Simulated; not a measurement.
# Lutetium, bcc: HSE06 after PBE

Aim: see what exact exchange does to the levels, and what it costs. Spin polarisation is left out. The cell comes from an earlier PBE relaxation. Exact exchange is dear, so the k-mesh is coarse, and PBE is run on the same mesh for comparison.

Method: DFT, plane waves (420 eV) with PBE-made PAW files, scalar-relativistic; functionals as named at each step, in the unnamed code.

## (1) The system as given

Symmetry: Im-3m, No. 229, cubic system. The conventional cell has a = 3.901 Å, b = 3.901 Å, c = 3.901 Å, α = 90.00°, β = 90.00°, γ = 90.00°. Lu (site symmetry m-3m) is surrounded by 8 Lu at 3.38 Å.

Coordinates:

```
Lu
1.0
    -1.95059    1.95059    1.95059
     1.95059   -1.95059    1.95059
     1.95059    1.95059   -1.95059
Lu
1
Direct
  0.00000 0.00000 0.00000
```

## (2) PBE, coarse mesh

The run with PBE.

input.yaml reads:

```yaml
crystal:
  lattice:
    - [-1.9505918268, 1.9505918268, 1.9505918268]
    - [1.9505918268, -1.9505918268, 1.9505918268]
    - [1.9505918268, 1.9505918268, -1.9505918268]
  atoms:
    - { symbol: Lu, position: [0.0, 0.0, 0.0] }
hamiltonian:
  xc: pbe
  pseudopotentials:
    kind: paw
    paw:
      Lu: "pseudopotentials/Lu.paw"
basis:
  ecutwfc: 420
  fft_grid_basis: typed
kpoints:
  mp_grid: { grid: [6, 6, 6], shift: [0, 0, 0] }
magnetization:
  spin_polarized: false
scf:
  occupations: { method: fermi_dirac, width: 0.1 }
```

Started as:

```sh
$ dft run input.yaml --threads 4 --pin off --max-ram 8192MiB --backend cpu --events-out ev --progress --plain --runs-dir out
```

Standard output:

```text
Warning: RAYON_NUM_THREADS=4 ignored (pool sized by the plan → 4); use --threads N
Engine: dft, x86_64-unknown-linux-gnu
Pseudopotentials: kind: paw
Pseudopotential: Lu, paw, valence charge 25, recommended cutoff 420 eV (normal), <dir>
Functional definition: PBE
  parameter kappa = 0.804
  parameter beta = 0.06672455060314922
  exchange = pbe_x(kappa = kappa, mu = beta*pi^2/3)
  correlation = pbe_c(beta = beta)
Crystal: 1 atoms, lattice volume = 29.687 Å³
Basis set: ecut = 420 eV, 603 PW (Γ)
Bands: 17, of which v1, the nominal top of the filled ones, is band 13 counted from 1 (12 counted from 0)
Symmetry: 48 space group operations
Space group: Im-3m (ITA 229), of the structure as read, at distance tolerance 3.1e-5 Å
k-points: 16 of 216
Non-local potential: Lu, projectors of the file, l = 0: 3, l = 1: 2, l = 2: 2, l = 3: 3
PAW form: soft (Blöchl's): semilocal exchange-correlation on the pseudo side does not see the compensation charge
PAW one-centre angular grid: Lu, 590 points (default); XC on 64 Gauss nodes
Initial density: superposition of atomic densities (neutral atoms: chi_scale 0, normalization atom), corrected by the library's trained network
Initial wavefunctions: pseudopotential atomic-orbital guess
Functional: x = pbe(κ = 0.804, μ = 0.2195149727645171), c = pbe(β = 0.06672455060314922)
SCF iter   1: F=—  HF=-14732.330855 eV  |F-HF|=—  |Δ(HF+E_count)|=         —  Δρ=1.19e-3  dr2=3.28e-4  ethr=1.77e-3  ⟨swp⟩=5.4  Hψ=1430  notcnv=0
preconditioner: auto → Kerker (q_TF=auto, 2.651 Å⁻¹)  [metal: Δε(μ)=0.123 eV  Ē_g=13.855 eV  σ=0.100 eV  W_gap=0.30  n_scr=12 (ndim 8)  ℏωp=32.7 eV  f_vac=0.000  D(μ)=2.22/eV (n_scr^D=18)]
SCF iter   2: F=—  HF=-14732.328490 eV  |F-HF|=—  |Δ(HF+E_count)|=   2.37e-3  Δρ=1.69e-3  dr2=7.64e-4  ethr=1.31e-6  ⟨swp⟩=4.3  Hψ=968  notcnv=0
SCF iter   3: F=—  HF=-14732.327240 eV  |F-HF|=—  |Δ(HF+E_count)|=   1.25e-3  Δρ=7.23e-4  dr2=1.75e-4  ethr=1.31e-6  ⟨swp⟩=3.0  Hψ=555  notcnv=0
SCF iter   4: F=—  HF=-14732.327112 eV  |F-HF|=—  |Δ(HF+E_count)|=   1.28e-4  Δρ=3.42e-4  dr2=2.94e-5  ethr=6.99e-7  ⟨swp⟩=2.7  Hψ=564  notcnv=0
SCF iter   5: F=—  HF=-14732.327112 eV  |F-HF|=—  |Δ(HF+E_count)|=   3.60e-7  Δρ=3.58e-5  dr2=2.46e-7  ethr=1.18e-7  ⟨swp⟩=2.1  Hψ=405  notcnv=0
SCF iter   6: F=—  HF=-14732.327113 eV  |F-HF|=—  |Δ(HF+E_count)|=   3.20e-7  Δρ=2.05e-5  dr2=6.07e-8  ethr=4.00e-10  ⟨swp⟩=4.9  Hψ=932  notcnv=0
SCF iter   7: F=—  HF=-14732.327111 eV  |F-HF|=—  |Δ(HF+E_count)|=   1.38e-6  Δρ=7.51e-6  dr2=4.10e-9  ethr=2.43e-10  ⟨swp⟩=4.2  Hψ=915  notcnv=0
SCF iter   8: F=-14732.327111 eV  HF=-14732.327111 eV  |F-HF|=2.30e-8  |Δ(HF+E_count)|=   2.24e-7  Δρ=1.67e-6  dr2=2.24e-10  ethr=1.64e-11  ⟨swp⟩=4.7  Hψ=1012  notcnv=0
SCF 1 converged in 8 iterations: F = -14732.327111 eV  dr2 = 2.24e-10
SCF converged after 8 iterations
Free energy (F): -14732.327111 eV
Harris-Foulkes:  -14732.327111 eV  (|F-HF|=2.30e-8)
Internal energy: -14732.257830 eV  (E = F + TS)
E sigma→0 (E₀):  -14732.292471 eV
Entropy (-TS):   -0.069281 eV (-69.281 meV/atom)
Fermi energy:    13.556855 eV
--- Per-component energies (eV) ---
  E_band       = -13.238506
  E_kinetic    = 417.253562
  E_local      = -6771.104761  (includes V_loc(G=0)·N_el)
  E_nonlocal   = 576.613665
  E_hartree    = 2834.484902
  E_xc         = -217.495342
  E_vxc        = -257.348552  (∫ρ·V_xc dr)
  E_paw        = -7374.271767  (= ΣΔE_a)
  E_vpaw       = 352.378141  (= ΣTr[D̂ρ^β])
  E_aug_tail   = 0.000031  (compensation charges beyond the density's cutoff)
  E_ewald      = -4197.738121
  E_smearing   = -0.069281  (= −TS)
  E_closure    = 0.000000  (closes the sum)
  Σ components = -14732.327111   (vs F -14732.327111, Δ=0.00e0)
```

Wall time 0.7 s (4 threads of Intel Xeon Platinum 8259CL at 2.50GHz (Skylake/Cascade Lake), shared host); peak memory 0.33 GiB.

## (3) HSE06, coarse mesh

The run with HSE06.

input.yaml: that of step 2 with these lines changed.

```diff
@@ -8,3 +8,3 @@
 hamiltonian:
-  xc: pbe
+  xc: hse06
   pseudopotentials:
```

Started as:

```sh
$ dft run input.yaml --threads 4 --pin off --max-ram 8192MiB --backend cpu --events-out ev --progress --plain --runs-dir out
```

Standard output:

```text
Warning: RAYON_NUM_THREADS=4 ignored (pool sized by the plan → 4); use --threads N
Engine: dft, x86_64-unknown-linux-gnu
Pseudopotentials: kind: paw
Pseudopotential: Lu, paw, valence charge 25, recommended cutoff 420 eV (normal), <dir>
Functional definition: HSE06
  parameter a = 0.25
  parameter omega = 0.11/bohr
  exchange = pbe_x - a*pbe_x_sr(omega) + a*exact_x_sr(omega)
  correlation = pbe_c
Crystal: 1 atoms, lattice volume = 29.687 Å³
Basis set: ecut = 420 eV, 603 PW (Γ)
Bands: 17, of which v1, the nominal top of the filled ones, is band 13 counted from 1 (12 counted from 0)
Symmetry: 48 space group operations
Space group: Im-3m (ITA 229), of the structure as read, at distance tolerance 3.1e-5 Å
k-points: 16 of 216
Non-local potential: Lu, projectors of the file, l = 0: 3, l = 1: 2, l = 2: 2, l = 3: 3
PAW form: soft (Blöchl's): semilocal exchange-correlation on the pseudo side does not see the compensation charge
PAW frozen core: Lu, regenerated for the run's functional, and the local potential with it (the file was generated under x = pbe(κ = 0.804, μ = 0.2195149727645171), c = pbe(β = 0.06672455060314922))
PAW one-centre angular grid: Lu, 590 points (default); XC on 96 Gauss nodes
Initial density: superposition of atomic densities (neutral atoms: chi_scale 0, normalization atom), corrected by the library's trained network
Initial wavefunctions: pseudopotential atomic-orbital guess
Functional: x = pbe(κ = 0.804, μ = 0.2195149727645171), c = pbe(β = 0.06672455060314922), warm-up for x = pbe(κ = 0.804, μ = 0.2195149727645171) + 0.25 (exact − pbe) at short range (hse, ω = 0.20786987370883472 Å⁻¹), c = pbe(β = 0.06672455060314922); HSE06 as pw.x's `hse` composes it (authors' and Libxc's form: `xc: wpbeh`)
SCF iter   1: F=—  HF=-14732.329349 eV  |F-HF|=—  |Δ(HF+E_count)|=         —  Δρ=2.09e-3  dr2=6.54e-4  ethr=1.77e-3  ⟨swp⟩=6.1  Hψ=1067  notcnv=0
preconditioner: auto → Kerker (q_TF=auto, 2.651 Å⁻¹)  [metal: Δε(μ)=0.123 eV  Ē_g=13.920 eV  σ=0.100 eV  W_gap=0.30  n_scr=12 (ndim 8)  ℏωp=32.7 eV  f_vac=0.000  D(μ)=2.22/eV (n_scr^D=18)]
SCF iter   2: F=—  HF=-14732.328912 eV  |F-HF|=—  |Δ(HF+E_count)|=   4.37e-4  Δρ=1.05e-3  dr2=3.81e-4  ethr=2.62e-6  ⟨swp⟩=4.4  Hψ=829  notcnv=0
SCF iter   3: F=—  HF=-14732.328524 eV  |F-HF|=—  |Δ(HF+E_count)|=   3.88e-4  Δρ=7.00e-4  dr2=1.36e-4  ethr=1.52e-6  ⟨swp⟩=4.0  Hψ=768  notcnv=0
iter 4 solved again at ethr=1.00e-8 eV; its pass at ethr=5.44e-7 eV (dr2=2.51e-6 eV) is discarded
SCF iter   4: F=—  HF=-14732.328483 eV  |F-HF|=—  |Δ(HF+E_count)|=   4.14e-5  Δρ=1.08e-4  dr2=2.59e-6  ethr=1.00e-8  ⟨swp⟩=2.8  Hψ=1043  notcnv=0
SCF iter   5: F=—  HF=-14732.328480 eV  |F-HF|=—  |Δ(HF+E_count)|=   3.12e-6  Δρ=2.01e-5  dr2=6.58e-8  ethr=1.00e-8  ⟨swp⟩=3.7  Hψ=707  notcnv=0
SCF iter   6: F=—  HF=-14732.328480 eV  |F-HF|=—  |Δ(HF+E_count)|=   8.79e-9  Δρ=8.67e-6  dr2=1.10e-8  ethr=2.63e-10  ⟨swp⟩=4.1  Hψ=860  notcnv=0
SCF iter   7: F=—  HF=-14732.328480 eV  |F-HF|=—  |Δ(HF+E_count)|=   3.25e-8  Δρ=2.26e-6  dr2=7.58e-10  ethr=4.42e-11  ⟨swp⟩=4.0  Hψ=807  notcnv=0
SCF iter   8: F=-14732.328480 eV  HF=-14732.328480 eV  |F-HF|=1.75e-10  |Δ(HF+E_count)|=   1.19e-9  Δρ=6.14e-7  dr2=8.90e-11  ethr=3.03e-12  ⟨swp⟩=3.0  Hψ=584  notcnv=0
SCF 1 converged in 8 iterations: F = -14732.328480 eV  dr2 = 8.90e-11
Initial density: handed on by an earlier stage of this run
Initial wavefunctions: those handed on with the density
Functional: x = pbe(κ = 0.804, μ = 0.2195149727645171) + 0.25 (exact − pbe) at short range (hse, ω = 0.20786987370883472 Å⁻¹), c = pbe(β = 0.06672455060314922); HSE06 as pw.x's `hse` composes it (authors' and Libxc's form: `xc: wpbeh`)
Exchange kernel: α = 0.2500, screened, ω = 0.2079 Å⁻¹, Wigner–Seitz truncation, v(0) = 1045.0170 eV·Å³, q-mesh 6×6×6, nearest image of the exchange supercell L = 20.27 Å, pair-density grid 15×15×15, without the augmentation charges, whose exchange is taken in its separable form by FFT convolution over the k-point mesh (sized by the pseudopotential files, 20×20×20 at the most), smooth part of the exact exchange by density-matrix convolution
Frozen-core exchange: fock
iter 1 solved again at ethr=3.64e-5 eV; its pass at ethr=1.00e-1 eV (dr2=9.10e-3 eV) is discarded
SCF iter   1: F=—  HF=-14732.129840 eV  |F-HF|=—  |Δ(HF+E_count)|=         —  Δρ=1.42e-2  dr2=3.56e-2  ethr=3.64e-5  ⟨swp⟩=5.0  Hψ=1486  notcnv=0
eigensolver tolerance schedule calibrated: the retry pair's looser diagonalisation under-reported the residual by θ = 0.72 (0.21/decade); ethr = c·dr2/N_el runs at the constant in force after the calibration composes with the one it found (an armed cap, an earlier calibration), c = 2.3e-2
preconditioner: auto → Kerker (q_TF=auto, 2.651 Å⁻¹)  [metal: Δε(μ)=0.221 eV  Ē_g=17.415 eV  σ=0.100 eV  W_gap=0.44  n_scr=12 (ndim 8)  ℏωp=32.7 eV  f_vac=0.000  D(μ)=1.70/eV (n_scr^D=12)]
SCF iter   2: F=—  HF=-14732.068899 eV  |F-HF|=—  |Δ(HF+E_count)|=   6.09e-2  Δρ=5.86e-3  dr2=1.20e-2  ethr=2.96e-5  ⟨swp⟩=4.2  Hψ=918  notcnv=0
SCF iter   3: F=—  HF=-14732.049245 eV  |F-HF|=—  |Δ(HF+E_count)|=   1.97e-2  Δρ=2.40e-3  dr2=4.79e-3  ethr=7.98e-6  ⟨swp⟩=4.0  Hψ=863  notcnv=0
SCF iter   4: F=—  HF=-14732.048863 eV  |F-HF|=—  |Δ(HF+E_count)|=   3.82e-4  Δρ=5.92e-4  dr2=1.85e-3  ethr=1.42e-6  ⟨swp⟩=3.2  Hψ=586  notcnv=0
SCF iter   5: F=—  HF=-14732.063608 eV  |F-HF|=—  |Δ(HF+E_count)|=   1.47e-2  Δρ=1.12e-3  dr2=3.21e-4  ethr=7.92e-8  ⟨swp⟩=5.0  Hψ=1073  notcnv=0
SCF iter   6: F=—  HF=-14732.063212 eV  |F-HF|=—  |Δ(HF+E_count)|=   3.96e-4  Δρ=1.44e-4  dr2=5.99e-5  ethr=7.92e-8  ⟨swp⟩=4.0  Hψ=832  notcnv=0
SCF iter   7: F=-14732.063574 eV  HF=-14732.063581 eV  |F-HF|=7.67e-6  |Δ(HF+E_count)|=   3.69e-4  Δρ=2.23e-4  dr2=1.30e-5  ethr=3.67e-9  ⟨swp⟩=5.0  Hψ=1134  notcnv=0
SCF 2 stopped early in 7 iterations: F = -14732.063574 eV  dr2 = 1.30e-5
hybrid outer 1: dexx = +1.669e-2 eV, tail = 7.08e-4 eV
Exchange kernel: α = 0.2500, screened, ω = 0.2079 Å⁻¹, Wigner–Seitz truncation, v(0) = 1045.0170 eV·Å³, q-mesh 6×6×6, nearest image of the exchange supercell L = 20.27 Å, pair-density grid 15×15×15, without the augmentation charges, whose exchange is taken in its separable form by FFT convolution over the k-point mesh (sized by the pseudopotential files, 20×20×20 at the most), smooth part of the exact exchange by density-matrix convolution
Frozen-core exchange: fock
SCF iter   1: F=—  HF=-14732.062782 eV  |F-HF|=—  |Δ(HF+E_count)|=         —  Δρ=3.88e-5  dr2=4.03e-7  ethr=1.42e-5  ⟨swp⟩=2.6  Hψ=553  notcnv=0
preconditioner: auto → Kerker (q_TF=auto, 2.651 Å⁻¹)  [metal: Δε(μ)=0.224 eV  Ē_g=16.864 eV  σ=0.100 eV  W_gap=0.43  n_scr=12 (ndim 8)  ℏωp=32.7 eV  f_vac=0.000  D(μ)=1.64/eV (n_scr^D=12)]
SCF iter   2: F=—  HF=-14732.062790 eV  |F-HF|=—  |Δ(HF+E_count)|=   7.72e-6  Δρ=4.38e-5  dr2=7.74e-7  ethr=7.38e-10  ⟨swp⟩=5.1  Hψ=1060  notcnv=0
SCF iter   3: F=—  HF=-14732.062789 eV  |F-HF|=—  |Δ(HF+E_count)|=   1.89e-7  Δρ=2.60e-5  dr2=4.15e-7  ethr=7.38e-10  ⟨swp⟩=3.2  Hψ=581  notcnv=0
SCF iter   4: F=-14732.062791 eV  HF=-14732.062791 eV  |F-HF|=9.23e-8  |Δ(HF+E_count)|=   1.67e-6  Δρ=1.14e-5  dr2=2.88e-8  ethr=5.37e-10  ⟨swp⟩=4.2  Hψ=827  notcnv=0
SCF 3 converged in 4 iterations: F = -14732.062791 eV  dr2 = 2.88e-8
hybrid outer 2: dexx = +1.664e-6 eV, tail = 3.51e-7 eV, Δε = 1.23e-2 eV (about 9.20e-4 eV left of the loop's levels)
hybrid SCF converged: 2 outer / 11 inner (+8 warm-up), last move |dexx| = 1.66e-6 eV, tail = 3.51e-7 eV
Stability not checked: this state was not tested for a lower state beside it, because the functional holds exact exchange (a hybrid, or Hartree-Fock), whose exchange loop this test does not read (fock_operator; see scf.lower_state_search)
Free energy (F): -14732.062791 eV
Frozen-core exchange: fock
Harris-Foulkes:  -14732.062791 eV  (|F-HF|=9.23e-8)
Internal energy: -14732.012295 eV  (E = F + TS)
E sigma→0 (E₀):  -14732.037543 eV
Entropy (-TS):   -0.050495 eV (-50.495 meV/atom)
Fermi energy:    13.598564 eV
--- Per-component energies (eV) ---
  E_band       = -73.410238
  E_kinetic    = 413.210317
  E_local      = -6770.623128  (includes V_loc(G=0)·N_el)
  E_nonlocal   = 565.517954
  E_hartree    = 2836.621797
  E_xc         = -172.419724
  E_vxc        = -202.435565  (∫ρ·V_xc dr)
  E_exx        = -105.762430  (= α·E_x^exact, valence–valence)
  E_paw        = -7302.500445  (= ΣΔE_a)
  E_vpaw       = 459.188023  (= ΣTr[D̂ρ^β])
  E_aug_tail   = 0.000034  (compensation charges beyond the density's cutoff)
  E_ewald      = -4197.738121
  E_core_change = 1.681452  (= ΣΔE_core)
  E_smearing   = -0.050495  (= −TS)
  E_closure    = 0.000000  (closes the sum)
  Σ components = -14732.062791   (vs F -14732.062791, Δ=0.00e0)
--- Band table (eV; the first three rows and the last of 16) ---
  k-point 0: bands = ["-46.0589", "-15.1475", "-15.1475", "-15.1475", "5.4048", "5.4048", "5.4048", "5.4851", "5.4851", "5.4851", "5.5043", "6.4896", "16.4248", "16.4248", "16.4248"]
  k-point 1: bands = ["-46.0502", "-15.2863", "-15.1890", "-15.1485", "5.4102", "5.4177", "5.4186", "5.4733", "5.4757", "5.4806", "5.4936", "7.3608", "15.8303", "15.8419", "17.2386"]
  k-point 2: bands = ["-46.0329", "-15.5497", "-15.2711", "-15.1505", "5.4148", "5.4369", "5.4408", "5.4473", "5.4617", "5.4778", "5.4926", "9.4661", "14.3072", "14.8926", "18.4585"]
  k-point 15: bands = ["-45.9991", "-15.5026", "-15.5026", "-15.5026", "5.3914", "5.4415", "5.4415", "5.4415", "5.4877", "5.4877", "5.4877", "11.8245", "11.8245", "19.6486", "19.6486"]
  guard bands above this table: 2 of the run's 17 bands. The solve was not asked for them (output.publish_guard_bands: true or output.eigenvalues: true publishes all)
```

Run time: 8.1 s. Hardware: 4 threads of Intel Xeon Platinum 8259CL at 2.50GHz (Skylake/Cascade Lake), shared host; peak memory 0.96 GiB.

## (4) The functionals compared

```csv
functional,gap on the mesh,Fermi energy (eV),SCF cycles,exchange loops,CPU time
PBE,none (levels filled in part),13.557,8,-,1.2 s
HSE06,none (levels filled in part),13.599,19,2,22 s
```

## (5) Outcome

| quantity | value |
| --- | --- |
| PBE: gap | none (levels filled in part) |
| HSE06: gap | none (levels filled in part) |
| HSE06: SCF cycles, exchange loops | 19, 2 |
| HSE06: CPU time over that of PBE | 18 |
| HSE06: relative to hcp | +98 meV/atom |

**Reading.** Both PBE and HSE06 leave levels filled in part. HSE06 cost 18 times the CPU time of PBE. The exchange operator of HSE06 was renewed in 2 outer loops. To compare with dense-mesh energies, the change of PBE from this mesh and smearing to its dense run (+7.1 meV/atom, from a run not shown) is added. Under HSE06 it lies 98 meV/atom above hcp (computed apart in the same way); on such meshes a few tens of meV are uncertain for metals. Absolute energies differ from functional to functional, by eV per atom at times, and say nothing by themselves.
